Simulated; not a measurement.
**BrF (bromine fluoride): B2PLYP/cc-pVTZ**

Aim: the electronic atomisation energy of BrF (bromine fluoride) at B2PLYP/cc-pVTZ, from 3 runs. 

Program for the calculation: unnamed code.

38 further runs of the same task are left out: 38 set aside as unsound or not needed.

## (1) Starting point

The species is BrF (2 atoms), meant as a singlet with charge 0. SMILES: `FBr`. Geometry: relaxed at PBE0-D4/def2-TZVP.

Bond lengths: F1–Br2 1.754 Å.

## (2) A single-point energy at B2PLYP/cc-pVTZ

File job.yaml:

```yaml
crystal:
  periodic: [false, false, false]
  atoms:
    - {symbol: F, position_ang: [-0.000000, -0.000000, 0.023210]}
    - {symbol: Br, position_ang: [0.000000, 0.000000, 1.776730]}
basis:
  gaussian: {orbitals: cc-pVTZ}
hamiltonian: {xc: {name: B2PLYP}}
correlation: {frozen_orbitals: {Br: 9, F: 1}}
accuracy: high
output: {orbitals: {seedname: orbitals}}
```

Started as:

```bash
$ dft run job.yaml --threads 1 --pin off --max-ram 3480MiB --events-out events.jsonl --progress --plain --runs-dir runs
```

The program printed:

```text
Warning: RAYON_NUM_THREADS=1 ignored (pool sized by the plan → 1); use --threads N
Functional definition: B2PLYP
  name "B2PLYP"
  parameter a = 0.53
  parameter c = 0.27
  exchange = (1 - a)*b88_x + a*exact_x
  correlation = (1 - c)*lyp_c + c*(mp2_os + mp2_ss)
966 factors; integrals over basis functions are off by at most 4.5e-9 eV
mean field evaluation 1: about -72746.3082 eV, gradient 2.4e1 eV
mean field evaluation 2: about -72746.4036 eV, gradient 2.4e1 eV
mean field evaluation 4: about -72747.2575 eV, gradient 2.7e0 eV
mean field evaluation 8: about -72747.2726 eV, gradient 1.2e-1 eV
mean field evaluation 16: about -72747.2726 eV, gradient 1.6e-5 eV
mean field -72747.27260748 eV, -2673.4129584525 hartree, gradient 3.9e-8 eV, S^2 0.000000; 0 other end points of the search recorded, 0 dependent functions left out
10 core orbitals not correlated: weight in the atoms' cores, before any rotation towards them, 1.000 or more for the frozen orbitals, at most 0.000 for the correlated occupied ones
reference -72747.27262238 eV, -2673.4129590001 hartree; 12, 12 occupied and 51, 51 virtual orbitals, 966 factors
second order -15.63299465 eV of doubles, -0.00000000 eV of singles
Total energy: -72751.49353094 eV, -2673.5680745285 hartree
```

It took 3.9 s on 1 thread of Arm Neoverse V2, shared host; peak memory 0.14 GiB.

## (3) The Br atom at the same level

File job.yaml:

```yaml
crystal:
  periodic: [false, false, false]
  atoms:
    - symbol: Br
      position_ang: [0.000000, 0.000000, 0.000000]
basis:
  gaussian:
    orbitals: cc-pVTZ
magnetization:
  spin_polarized: true
  initial_magnetization: 1
hamiltonian:
  xc: {name: B2PLYP}
correlation:
  frozen_orbitals: {Br: 9}
accuracy: high
```

Started as:

```bash
$ dft run job.yaml --threads 1 --pin off --max-ram 3480MiB --events-out events.jsonl --progress --plain --runs-dir runs
```

The program printed (excerpt; [...] marks lines left out):

```text
Warning: RAYON_NUM_THREADS=1 ignored (pool sized by the plan → 1); use --threads N
[... 2 set-up lines as earlier in the session ...]
[...]
434 factors; integrals over basis functions are off by at most 3.5e-9 eV
[...]
mean field -70033.88454001 eV, -2573.6977861733 hartree, gradient 3.5e-8 eV, S^2 0.754240; 0 other end points of the search recorded, 0 dependent functions left out
9 core orbitals not correlated: weight in the atoms' cores, before any rotation towards them, 1.000 or more for the frozen orbitals, at most 0.000 for the correlated occupied ones
reference -70033.88455379 eV, -2573.6977866798 hartree; 9, 8 occupied and 25, 26 virtual orbitals, 434 factors
second order -6.32777793 eV of doubles, -0.00000000 eV of singles
Total energy: -70035.59305383 eV, -2573.7605728982 hartree
```

Wall time 2 s (1 thread of Arm Neoverse V2, shared host); peak memory 0.11 GiB.

## (4) The F atom at the same level

File input.yaml:

```yaml
crystal:
  periodic: [false, false, false]
  atoms:
    - {symbol: F, position_ang: [0.000000, 0.000000, 0.000000]}
basis:
  gaussian: {orbitals: cc-pVTZ}
magnetization: {spin_polarized: true, initial_magnetization: 1}
hamiltonian: {xc: {name: B2PLYP}}
correlation: {frozen_orbitals: {F: 1}}
accuracy: high
```

Run the same way, it converges to -99.71214 Eh (log not shown).

## (5) Outcome

Level: B2PLYP/cc-pVTZ, 10 core orbitals frozen.

| quantity | value |
| --- | --- |
| molecule: total energy | -2673.56807 Eh |
| molecule: HOMO energy (SCF part's orbitals) | -10.11 eV |
| molecule: LUMO energy (SCF part's orbitals) | -1.71 eV |
| molecule: HOMO–LUMO gap (SCF part's orbitals) | 8.40 eV |
| Br atom: total energy | -2573.76057 Eh |
| Br atom: ⟨S²⟩ | 0.754 |
| F atom: total energy | -99.71214 Eh |
| F atom: ⟨S²⟩ | 0.752 |
| electronic atomisation energy | 2.595 eV |

What this shows: Taking the molecule apart into free atoms costs 2.59 eV (250 kJ/mol), before zero-point energy and without spin-orbit coupling.
